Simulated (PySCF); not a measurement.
**CoN(OH)₂: relaxation and vibrations of the singlet**

The task is one start of a wider search on CoN(OH)₂: the singlet, from a trigonal planar start. It is relaxed, tested by its Hessian and followed downhill if it is a saddle.

Program: PySCF 2.14.0. Level of theory: PBE0, basis Co def2-TZVP, N def2-TZVP, O def2-TZVP, H def2-TZVP, no relativity, density fitting. These are calculated values, not measurements.

## Step 1: The starting structure

6 atoms, charge 0, spin multiplicity 1.

Bond lengths: Co1–N2 1.630 Å, Co1–O3 1.740 Å, Co1–O4 1.740 Å, O3–H5 0.960 Å, O4–H6 0.960 Å. Angles: N2–Co1–O3 120.0°, N2–Co1–O4 120.0°, O3–Co1–O4 120.0°, Co1–O3–H5 130.0°, Co1–O4–H6 130.0°.

```xyz
6
charge 0 multiplicity 1
Co    0.0000    0.0000    0.0000
N     1.6300    0.0000    0.0000
O    -0.8700    1.5069    0.0000
O    -0.8700   -1.5069    0.0000
H    -0.5417    2.4090    0.0000
H    -1.8154   -1.6736    0.0000
```

## Step 2: Finding the electronic state

The steps below are one call of a driver around PySCF. For each, scf.py gives the equivalent set-up of the SCF; relaxations use the driver's own optimiser. After this first run the driver tries any further starts and a stability analysis.

File scf.py:

```python
from pyscf import gto, scf, dft
mol = gto.M(atom='''
Co     0.000000     0.000000     0.000000
N      1.630000     0.000000     0.000000
O     -0.870000     1.506900     0.000000
O     -0.870000    -1.506900     0.000000
H     -0.541700     2.409000     0.000000
H     -1.815400    -1.673600     0.000000''',
    basis={'Co': 'def2-TZVP', 'N': 'def2-TZVP', 'O': 'def2-TZVP', 'H': 'def2-TZVP'},
    charge=0, spin=0)
mf = dft.RKS(mol, xc='PBE0')
mf.grids.atom_grid = (50, 194)
aux = {'Co': 'def2-universal-JKFIT', 'N': 'def2-universal-JKFIT', 'O': 'def2-universal-JKFIT', 'H': 'def2-universal-JKFIT'}
mf = mf.density_fit(auxbasis=aux)
mf.conv_tol = 1e-08
mf.diis_space = 10
mf.max_cycle = 60
mf.init_guess = 'minao'
mf.verbose = 4
mf.kernel()
```

On the command line:

```bash
$ OMP_NUM_THREADS=4 python axn.py task.json out
```

The program printed:

```text
init E= -1587.69691651398
  HOMO = 0.0385585754033471  LUMO = 0.0807940388194022  gap/eV = 1.14929
cycle= 1 E= -1570.41110963773  delta_E= 17.3  |g|= 7.92  |ddm|= 9.31
  HOMO = -1.30156439128074  LUMO = -1.04290047087593  gap/eV = 7.03860
cycle= 2 E= -1489.85518441474  delta_E= 80.6  |g|= 24.5  |ddm|= 18.4
  HOMO = -0.726692590131615  LUMO = -0.671519345616908  gap/eV = 1.50134
cycle= 3 E= -1554.80641137954  delta_E=  -65  |g|= 16.3  |ddm|= 9.66
  HOMO = -0.581805016291709  LUMO = -0.556089130652051  gap/eV = 0.69976
cycle= 4 E= -1565.17316630266  delta_E= -10.4  |g|= 13.6  |ddm|= 5.54
  HOMO = -0.662894254746236  LUMO = -0.496403745837761  gap/eV = 4.53044
cycle= 5 E= -1571.51421920208  delta_E= -6.34  |g|= 11.3  |ddm|= 7.77
  HOMO = -0.478585900762386  LUMO = -0.445684698194331  gap/eV = 0.89529
cycle= 6 E= -1571.7675455881  delta_E= -0.253  |g|= 9.62  |ddm|= 3.63
  HOMO = -0.471552881315316  LUMO = -0.316093799624547  gap/eV = 4.23026
cycle= 7 E= -1577.7662306589  delta_E=   -6  |g|= 8.46  |ddm|= 3.38
  HOMO = -0.437105090052253  LUMO = -0.426784254008419  gap/eV = 0.28084
cycle= 8 E= -1581.4616044535  delta_E= -3.7  |g|= 6.05  |ddm|= 3.87
  HOMO = -0.302135542399296  LUMO = -0.27671462849544  gap/eV = 0.69174
cycle= 9 E= -1584.47746483216  delta_E= -3.02  |g|= 5.24  |ddm|= 2.39
  HOMO = -0.362820411563934  LUMO = -0.29205057095809  gap/eV = 1.92575
cycle= 10 E= -1586.27634800378  delta_E= -1.8  |g|= 4.21  |ddm|= 1.55
  HOMO = -0.387965768341588  LUMO = -0.235367561069915  gap/eV = 4.15241
cycle= 11 E= -1584.90306212515  delta_E= 1.37  |g|= 5.01  |ddm|= 0.504
  HOMO = -0.00446714428889116  LUMO = 0.0965508877495509  gap/eV = 2.74884
cycle= 12 E= -1571.07356445978  delta_E= 13.8  |g|= 7.68  |ddm|= 10.1
  HOMO = -0.389880943221443  LUMO = -0.237958016004164  gap/eV = 4.13403
cycle= 13 E= -1583.69435458552  delta_E= -12.6  |g|=  5.8  |ddm|= 10.2
  HOMO = -0.354620676643694  LUMO = -0.267425644679775  gap/eV = 2.37270
cycle= 14 E= -1585.45900932538  delta_E= -1.76  |g|= 5.04  |ddm|= 0.586
  HOMO = -0.360620660257915  LUMO = -0.273594270782136  gap/eV = 2.36811
cycle= 15 E= -1585.26313920793  delta_E= 0.196  |g|= 5.19  |ddm|= 0.0862
  HOMO = -0.37306304086008  LUMO = -0.277204502732627  gap/eV = 2.60844
cycle= 16 E= -1585.3513751082  delta_E= -0.0882  |g|= 5.02  |ddm|= 0.355
  HOMO = -0.359934141294021  LUMO = -0.309451763070622  gap/eV = 1.37370
cycle= 17 E= -1586.41762077834  delta_E= -1.07  |g|= 4.35  |ddm|= 0.578
  HOMO = -0.356301935776397  LUMO = -0.308958650582076  gap/eV = 1.28828
cycle= 18 E= -1587.21065566967  delta_E= -0.793  |g|= 3.63  |ddm|= 0.452
  HOMO = -0.353034563956693  LUMO = -0.318263812935725  gap/eV = 0.94616
cycle= 19 E= -1587.02374727047  delta_E= 0.187  |g|= 3.82  |ddm|= 0.651
  HOMO = -0.356133578571556  LUMO = -0.314374987623178  gap/eV = 1.13631
cycle= 20 E= -1587.06892535905  delta_E= -0.0452  |g|= 3.79  |ddm|= 0.155
  HOMO = -0.339545226395225  LUMO = -0.311874276219575  gap/eV = 0.75296
cycle= 21 E= -1587.3458020317  delta_E= -0.277  |g|=  3.4  |ddm|= 0.358
  HOMO = -0.339113664564985  LUMO = -0.26516826384206  gap/eV = 2.01216
cycle= 22 E= -1586.77165215238  delta_E= 0.574  |g|= 4.04  |ddm|= 0.788
  HOMO = -0.197080928051615  LUMO = -0.109846979936543  gap/eV = 2.37376
cycle= 23 E= -1588.07361521873  delta_E= -1.3  |g|= 2.16  |ddm|= 1.58
  HOMO = -0.30528055841016  LUMO = -0.155023369324265  gap/eV = 4.08871
cycle= 24 E= -1588.12472277429  delta_E= -0.0511  |g|= 2.01  |ddm|= 1.22
  HOMO = -0.296357455515196  LUMO = -0.171847596475116  gap/eV = 3.38809
cycle= 25 E= -1588.5609272551  delta_E= -0.436  |g|= 0.896  |ddm|= 0.355
  HOMO = -0.283548483933849  LUMO = -0.166054641703865  gap/eV = 3.19717
cycle= 26 E= -1588.66402295848  delta_E= -0.103  |g|= 0.0926  |ddm|= 0.25
  HOMO = -0.28430332954129  LUMO = -0.167450864514708  gap/eV = 3.17972
cycle= 27 E= -1588.66536563081  delta_E= -0.00134  |g|= 0.0292  |ddm|= 0.0544
  HOMO = -0.283463094254987  LUMO = -0.165712885954003  gap/eV = 3.20415
cycle= 28 E= -1588.66546885332  delta_E= -0.000103  |g|= 0.0205  |ddm|= 0.0152
  HOMO = -0.284385188584679  LUMO = -0.165710214525331  gap/eV = 3.22931
cycle= 29 E= -1588.66553254597  delta_E= -6.37e-05  |g|= 0.0109  |ddm|= 0.0119
  HOMO = -0.285028128050372  LUMO = -0.165182437997631  gap/eV = 3.26117
cycle= 30 E= -1588.66556608729  delta_E= -3.35e-05  |g|= 0.00523  |ddm|= 0.019
  HOMO = -0.284979577790765  LUMO = -0.165191071757964  gap/eV = 3.25961
cycle= 31 E= -1588.66557113601  delta_E= -5.05e-06  |g|= 0.00127  |ddm|= 0.00306
  HOMO = -0.285007968447261  LUMO = -0.165192719338853  gap/eV = 3.26034
cycle= 32 E= -1588.66557324805  delta_E= -2.11e-06  |g|= 0.000913  |ddm|= 0.00418
  HOMO = -0.285027213192268  LUMO = -0.165210856385205  gap/eV = 3.26037
cycle= 33 E= -1588.66557455042  delta_E= -1.3e-06  |g|= 0.00045  |ddm|= 0.00366
  HOMO = -0.285021717297202  LUMO = -0.165196500760671  gap/eV = 3.26061
cycle= 34 E= -1588.6655751186  delta_E= -5.68e-07  |g|= 0.000324  |ddm|= 0.00239
  HOMO = -0.285033560734427  LUMO = -0.165213242463932  gap/eV = 3.26048
cycle= 35 E= -1588.66557551986  delta_E= -4.01e-07  |g|= 0.000177  |ddm|= 0.00281
  HOMO = -0.285030431334399  LUMO = -0.165203840893079  gap/eV = 3.26065
cycle= 36 E= -1588.66557565061  delta_E= -1.31e-07  |g|= 6.25e-05  |ddm|= 0.00233
  HOMO = -0.285025519154037  LUMO = -0.16520489836596  gap/eV = 3.26049
cycle= 37 E= -1588.66557565578  delta_E= -5.18e-09  |g|= 1.91e-05  |ddm|= 0.000357
  HOMO = -0.285028992235337  LUMO = -0.165206647201574  gap/eV = 3.26053
Extra cycle  E= -1588.66557565455  delta_E= 1.24e-09  |g|= 0.000112  |ddm|= 5.06e-05
converged SCF energy = -1588.66557565455
```

This step, with its further starts and checks, needed 33 s of wall time on 4 threads of Arm Neoverse V1, shared host.

Energies from each starting density:

| start | energy (Eh) |
| --- | --- |
| the minimal-basis guess | -1588.665576 |
| a thermally smeared density | -1588.665576 |
| a smeared PBE density | -1588.665576 |

No lower closed-shell solution turned up from the other starts or in the test of internal stability.

## Step 3: Trigonal planar start, singlet: relaxation

The program finds Cs symmetry in the start, which this walk keeps.

scf.py: that of step 2 with these lines changed.

```diff
@@ -3,6 +3,6 @@
-Co     0.000000     0.000000     0.000000
-N      1.630000     0.000000     0.000000
-O     -0.870000     1.506900     0.000000
-O     -0.870000    -1.506900     0.000000
-H     -0.541700     2.409000     0.000000
-H     -1.815400    -1.673600     0.000000''',
+Co     0.069025    -0.006930     0.000000
+N      1.699025    -0.006930     0.000000
+O     -0.800975     1.499970     0.000000
+O     -0.800975    -1.513830     0.000000
+H     -0.472675     2.402070     0.000000
+H     -1.746375    -1.680530     0.000000''',
@@ -18 +17,0 @@
-mf.init_guess = 'minao'
```

Steps of the walk:

| step | energy (Eh) | change (kJ/mol) | largest symmetric gradient (Eh/bohr) |
| --- | --- | --- | --- |
| 0 | -1588.665576 | 0.00 | 0.13043 |
| 1 | -1588.691195 | -67.26 | 0.02366 |
| 2 | -1588.692529 | -70.77 | 0.02197 |
| 3 | -1588.693727 | -73.91 | 0.01298 |
| 4 | -1588.694936 | -77.09 | 0.01853 |
| 5 | -1588.695251 | -77.91 | 0.00339 |
| 6 | -1588.695328 | -78.11 | 0.00145 |
| 7 | -1588.695367 | -78.22 | 0.00252 |
| 8 | -1588.695394 | -78.29 | 0.00185 |
| 9 | -1588.695411 | -78.33 | 0.00062 |
| 10 | -1588.695416 | -78.35 | 0.00056 |
| 11 | -1588.695420 | -78.36 | 0.00045 |
| 12 | -1588.695421 | -78.36 | 0.00019 |

The walk took 51 s.

Positions (Å) and forces (eV/Å) along the way:

```
step 0
Co   0.069  -0.007   0.000   5.991   0.255   0.000
N    1.699  -0.007   0.000  -6.707   0.027   0.000
O   -0.801   1.500   0.000   0.069  -0.347   0.000
O   -0.801  -1.514   0.000   0.450  -0.202   0.000
H   -0.473   2.402   0.000   0.177  -0.166   0.000
H   -1.746  -1.681   0.000   0.019   0.433   0.000
step 1
Co   0.098  -0.008   0.000   1.054   0.205   0.000
N    1.574  -0.001   0.000  -1.216  -0.086   0.000
O   -0.785   1.483   0.000  -0.294   0.117   0.000
O   -0.767  -1.516   0.000   0.115  -0.465   0.000
H   -0.452   2.384   0.000   0.162  -0.216   0.000
H   -1.721  -1.649   0.000   0.179   0.445   0.000
step 6
Co   0.086  -0.012   0.000   0.051  -0.047   0.000
N    1.541  -0.009   0.000  -0.048   0.033   0.000
O   -0.866   1.446   0.000   0.021  -0.057   0.000
O   -0.712  -1.577   0.000  -0.074  -0.029   0.000
H   -0.431   2.301   0.000  -0.018   0.050   0.000
H   -1.670  -1.455   0.000   0.069   0.051   0.000
step 12
Co   0.106  -0.023   0.000   0.004   0.010   0.000
N    1.560  -0.014   0.000  -0.009  -0.002   0.000
O   -0.865   1.420   0.000   0.001  -0.004   0.000
O   -0.719  -1.575   0.000   0.008  -0.004   0.000
H   -0.464   2.292   0.000  -0.001  -0.001   0.000
H   -1.670  -1.406   0.000  -0.004   0.001   0.000
```

After 12 steps and 78.4 kJ/mol it ends at Cs: Co–N 1.454 Å, Co–O 1.739 Å, Co–O 1.757 Å, O–H 0.959 Å, O–H 0.965 Å; Co–O–H 107.9°, Co–O–H 121.4°, N–Co–O 118.4°, N–Co–O 123.5°, O–Co–O 118.1°.

## Step 4: Vibrations and properties at this point

On the finer grid the gradient is checked again; gradients at displacements of ±0.02 bohr then give force constants and infrared intensities.

scf.py: that of step 3 with these lines changed.

```diff
@@ -3,6 +3,6 @@
-Co     0.069025    -0.006930     0.000000
-N      1.699025    -0.006930     0.000000
-O     -0.800975     1.499970     0.000000
-O     -0.800975    -1.513830     0.000000
-H     -0.472675     2.402070     0.000000
-H     -1.746375    -1.680530     0.000000''',
+Co     0.100293     0.006431     0.000000
+N      1.554190     0.015309     0.000000
+O     -0.870475     1.449412     0.000000
+O     -0.724331    -1.545342     0.000000
+H     -0.469853     2.321279     0.000000
+H     -1.675032    -1.376113     0.000000''',
@@ -12 +12 @@
-mf.grids.atom_grid = (50, 194)
+mf.grids.atom_grid = (75, 302)
@@ -15 +15 @@
-mf.conv_tol = 1e-08
+mf.conv_tol = 1e-10
```

This SCF starts from the last density.

Log of the central SCF (cycles and frontier levels):

```text
init E= -1588.69534706492
  HOMO = -0.284446535636825  LUMO = -0.149652446683386  gap/eV = 3.66793
cycle= 1 E= -1588.69534706487  delta_E= 4.98e-11  |g|= 1.95e-05  |ddm|= 6.35e-06
  HOMO = -0.284443244985797  LUMO = -0.149650578489858  gap/eV = 3.66790
cycle= 2 E= -1588.69534706273  delta_E= 2.13e-09  |g|= 0.000141  |ddm|= 4.04e-05
  HOMO = -0.284446070592266  LUMO = -0.149652253419837  gap/eV = 3.66793
cycle= 3 E= -1588.6953470649  delta_E= -2.16e-09  |g|= 4.08e-06  |ddm|= 3.54e-05
  HOMO = -0.28444611717473  LUMO = -0.149652229607648  gap/eV = 3.66793
cycle= 4 E= -1588.69534706491  delta_E= -7.73e-12  |g|= 2.5e-07  |ddm|= 2.37e-06
  HOMO = -0.284446106743319  LUMO = -0.149652239711676  gap/eV = 3.66793
Extra cycle  E= -1588.69534706491  delta_E= 6.82e-13  |g|= 3.41e-07  |ddm|= 9.91e-07
converged SCF energy = -1588.69534706491
```

The whole step took 2.8 min.

Geometry: Cs; Co–N 1.454 Å, Co–O 1.739 Å, Co–O 1.757 Å, O–H 0.960 Å, O–H 0.966 Å; Co–O–H 107.9°, Co–O–H 121.4°, N–Co–O 118.3°, N–Co–O 123.6°, O–Co–O 118.1°.

Harmonic modes (main isotopes):

```tsv
symmetry	ω (cm⁻¹)	IR (km/mol)	μ (u)
a''	482i	210	1.10
a''	344i	11.1	1.11
a'	176	4.3	6.09
a'	250	15.3	8.77
a''	256	7.1	14.09
a'	653	196	2.65
a'	679	81.5	12.45
a'	749	52.6	1.81
a'	780	60.9	1.08
a'	1222	102	16.20
a'	3825	135	1.07
a'	3909	166	1.07
```

μ is the mass of the mode for normalised Cartesian displacements, not the reduced mass of the usual diatomic formula.

With 2 modes imaginary (up to 482i cm⁻¹) this point is a saddle.

Properties at this point:

| Property | Result |
| --- | --- |
| Dipole moment | 1.95 D |
| Highest occupied level | -7.74 eV |
| Lowest empty level | -4.07 eV |
| Rotational constants | 0.2909, 0.2129, 0.1229 cm⁻¹ |
| Zero-point energy (real modes) | 74.8 kJ/mol |
| Principal polarisabilities | 24.3, 49.1, 52.8 bohr³ |
| Atomisation energy without zero-point energy | 1641 kJ/mol |
| Principal traceless quadrupole moments about the centre of mass | -3.08, -1.47, 4.55 D Å |

Charges (e) and bond orders:

```tsv
atom	Mulliken	Löwdin	polar tensor	Mayer order to Co1
Co1	0.90	0.17	1.35	–
N2	-0.29	0.03	-0.42	2.56
O3	-0.65	-0.26	-0.78	0.90
O4	-0.63	-0.28	-0.75	0.90
H5	0.34	0.17	0.32	0.02
H6	0.33	0.17	0.27	0.02
```

Mulliken populations on Co1: s 6.42, p 12.29, d 7.39, f 0.00.

## Step 5: Downhill along the imaginary mode

The atoms are moved a little along the softest imaginary mode and relaxed again.

The program finds C1 symmetry in the start. The walk stops when the largest gradient is under 0.0003 Eh/bohr and the energy has settled too.

scf.py: that of step 4 with these lines changed.

```diff
@@ -3,6 +3,6 @@
-Co     0.100293     0.006431     0.000000
-N      1.554190     0.015309     0.000000
-O     -0.870475     1.449412     0.000000
-O     -0.724331    -1.545342     0.000000
-H     -0.469853     2.321279     0.000000
-H     -1.675032    -1.376113     0.000000''',
+Co     0.100260     0.006323     0.000570
+N      1.554157     0.015201     0.001557
+O     -0.870509     1.449304    -0.008122
+O     -0.724365    -1.545450    -0.007470
+H     -0.469887     2.321171     0.072471
+H     -1.675066    -1.376221     0.120000''',
@@ -12 +12 @@
-mf.grids.atom_grid = (75, 302)
+mf.grids.atom_grid = (50, 194)
@@ -15 +15 @@
-mf.conv_tol = 1e-10
+mf.conv_tol = 1e-08
```

Energy and gradient, step by step (not every step is listed):

| step | energy (Eh) | change (kJ/mol) | largest gradient (Eh/bohr) |
| --- | --- | --- | --- |
| 0 | -1588.695680 | 0.00 | 0.00810 |
| 1 | -1588.696400 | -1.89 | 0.01028 |
| 2 | -1588.696881 | -3.15 | 0.01917 |
| 3 | -1588.698484 | -7.36 | 0.01456 |
| 4 | -1588.698987 | -8.68 | 0.01507 |
| 5 | -1588.699813 | -10.85 | 0.02154 |
| 6 | -1588.701926 | -16.40 | 0.01127 |
| 7 | -1588.703850 | -21.45 | 0.00965 |
| 8 | -1588.704292 | -22.61 | 0.01960 |
| 9 | -1588.704661 | -23.58 | 0.01898 |
| 10 | -1588.704941 | -24.31 | 0.00914 |
| 12 | -1588.706290 | -27.86 | 0.01144 |
| 14 | -1588.707400 | -30.77 | 0.00424 |
| 16 | -1588.708042 | -32.45 | 0.00386 |
| 18 | -1588.708198 | -32.86 | 0.00691 |
| 20 | -1588.708330 | -33.21 | 0.00151 |
| 21 | -1588.708357 | -33.28 | 0.00209 |
| 22 | -1588.708378 | -33.34 | 0.00083 |
| 23 | -1588.708385 | -33.36 | 0.00074 |
| 24 | -1588.708389 | -33.37 | 0.00046 |
| 25 | -1588.708391 | -33.37 | 0.00046 |
| 26 | -1588.708392 | -33.37 | 0.00026 |

The walk took 1.7 min.

After 26 steps and 33.4 kJ/mol it ends at Cs: Co–N 1.474 Å, Co–O 1.728 Å (×2), O–H 0.963 Å (×2); Co–O–H 114.8° (×2), N–Co–O 119.0° (×2), O–Co–O 121.8°.

## Step 6: Frequencies

As before: finer grid, then central differences.

scf.py: that of step 5 with these lines changed.

```diff
@@ -3,6 +3,6 @@
-Co     0.100260     0.006323     0.000570
-N      1.554157     0.015201     0.001557
-O     -0.870509     1.449304    -0.008122
-O     -0.724365    -1.545450    -0.007470
-H     -0.469887     2.321171     0.072471
-H     -1.675066    -1.376221     0.120000''',
+Co     0.079618    -0.013629    -0.016739
+N      1.476068    -0.209285     0.412375
+O     -0.496981     1.593964    -0.281875
+O     -0.969250    -1.384593    -0.103073
+H     -0.560618     2.135597     0.511451
+H     -1.182056    -1.783758     0.746728''',
@@ -12 +12 @@
-mf.grids.atom_grid = (50, 194)
+mf.grids.atom_grid = (75, 302)
@@ -15 +15 @@
-mf.conv_tol = 1e-08
+mf.conv_tol = 1e-10
```

SCF at the final geometry:

```text
init E= -1588.70833564749
  HOMO = -0.30262605664604  LUMO = -0.15140283482759  gap/eV = 4.11499
cycle= 1 E= -1588.70833564658  delta_E= 9.14e-10  |g|= 9.02e-05  |ddm|= 2.8e-05
  HOMO = -0.3026161094621  LUMO = -0.151396699596233  gap/eV = 4.11489
cycle= 2 E= -1588.70833559623  delta_E= 5.04e-08  |g|= 0.000681  |ddm|= 0.000197
  HOMO = -0.302624914573631  LUMO = -0.151403238427794  gap/eV = 4.11495
cycle= 3 E= -1588.70833564748  delta_E= -5.13e-08  |g|= 1.35e-05  |ddm|= 0.00017
  HOMO = -0.302624996089529  LUMO = -0.151402495033237  gap/eV = 4.11497
cycle= 4 E= -1588.70833564751  delta_E= -3.43e-11  |g|= 7.82e-07  |ddm|= 7.18e-06
  HOMO = -0.30262495542101  LUMO = -0.15140248034472  gap/eV = 4.11497
Extra cycle  E= -1588.70833564751  delta_E= 7.05e-12  |g|= 3.34e-06  |ddm|= 2.53e-06
converged SCF energy = -1588.70833564751
```

The whole step needed 2.2 min of wall time on 4 threads of Arm Neoverse V1, shared host.

Geometry: Cs; Co–N 1.474 Å, Co–O 1.728 Å (×2), O–H 0.963 Å (×2); Co–O–H 114.8° (×2), N–Co–O 119.0° (×2), O–Co–O 121.8°.

Harmonic modes (main isotopes):

| symmetry | ω (cm⁻¹) | IR (km/mol) |
| --- | --- | --- |
| a'' | 181 | 77.8 |
| a' | 216 | 1.3 |
| a' | 237 | 8.5 |
| a'' | 296 | 3.6 |
| a' | 351 | 124 |
| a' | 692 | 31.1 |
| a'' | 736 | 275 |
| a'' | 790 | 9.0 |
| a' | 809 | 92.5 |
| a' | 1176 | 93.4 |
| a'' | 3855 | 136 |
| a' | 3858 | 75.8 |

All wavenumbers are real: a minimum.

Properties at this point:

```yaml
Dipole_moment: 2.41 D
Highest_occupied_level: -8.23 eV
Lowest_empty_level: -4.12 eV
Rotational_constants: 0.3064, 0.2045, 0.1253 cm⁻¹
Zero-point_energy: 78.9 kJ/mol
Principal_polarisabilities: 27.1, 48.7, 48.9 bohr³
Atomisation_energy_without_zero-point_energy: 1676 kJ/mol
Principal_traceless_quadrupole_moments_about_the_centre_of_mass: -6.04, 0.91, 5.13 D Å
Entropy_at_298.15_K_and_1_bar: 312.0 J/(mol K)
Heat_capacity_Cp_at_298.15_K: 82.9 J/(mol K)
Enthalpy_at_298.15_K_above_0_K: 17.29 kJ/mol
Rotational_symmetry_number: 1
```

Populations by atom (charges in e):

```tsv
atom	Mulliken	Löwdin	polar tensor	Mayer order to Co1
Co1	0.92	0.15	1.26	–
N2	-0.32	0.01	-0.40	2.51
O3,4	-0.63	-0.25	-0.71	0.88
H5,6	0.33	0.17	0.28	0.02
```

Mulliken populations on Co1: s 6.39, p 12.27, d 7.41, f 0.00.

## Step 7: Would spin polarisation lower it?

At the lowest minimum the closed shell is tested against spin polarisation, on the (50, 194) grid. It is unstable: an open-shell solution lies lower. That solution was not followed to a minimum here.

## Step 8: The points found, side by side

| spin | group | bonds | imaginary modes (cm⁻¹) | ΔE (kJ/mol) | with zero-point energy |
| --- | --- | --- | --- | --- | --- |
| singlet | Cs | Co–N 1.474 Å, Co–O 1.728 Å (×2), O–H 0.963 Å (×2) | none | 0.0 | 0.0 |
| singlet | Cs | Co–N 1.454 Å, Co–O 1.739 Å, Co–O 1.757 Å, O–H 0.960 Å, O–H 0.966 Å | 482i, 344i | 34.1 | – |

## Step 9: Outcome

```
                            quantity                                                                                                                           value
                             minimum                                                                  singlet, Cs (closed shell, unstable towards spin polarisation)
                            geometry                        Co–N 1.474 Å, Co–O 1.728 Å (×2), O–H 0.963 Å (×2); Co–O–H 114.8° (×2), N–Co–O 119.0° (×2), O–Co–O 121.8°
                  wavenumbers (cm⁻¹)  181 (a''), 216 (a'), 237 (a'), 296 (a''), 351 (a'), 692 (a'), 736 (a''), 790 (a''), 809 (a'), 1176 (a'), 3855 (a''), 3858 (a')
                       dipole moment                                                                                                                          2.41 D
highest occupied, lowest empty level                                                                                                                 -8.23, -4.12 eV
          polar-tensor charge of Co1                                                                                                                         +1.26 e
                   zero-point energy                                                                                                                     78.9 kJ/mol
```

From Cs at the start the molecule goes to a Cs minimum, after a stop at a second-order saddle point 34.1 kJ/mol higher, from which it was pushed off along an imaginary mode. In the infrared the band at 736 cm⁻¹ (a'') leads. Only this shape and spin were tried, so other structures or states may lie lower. A stability analysis at the minimum finds the closed shell unstable towards spin polarisation: an open-shell solution lies lower, and these values are not those of the lowest state.

The search up to here took 8.4 min.
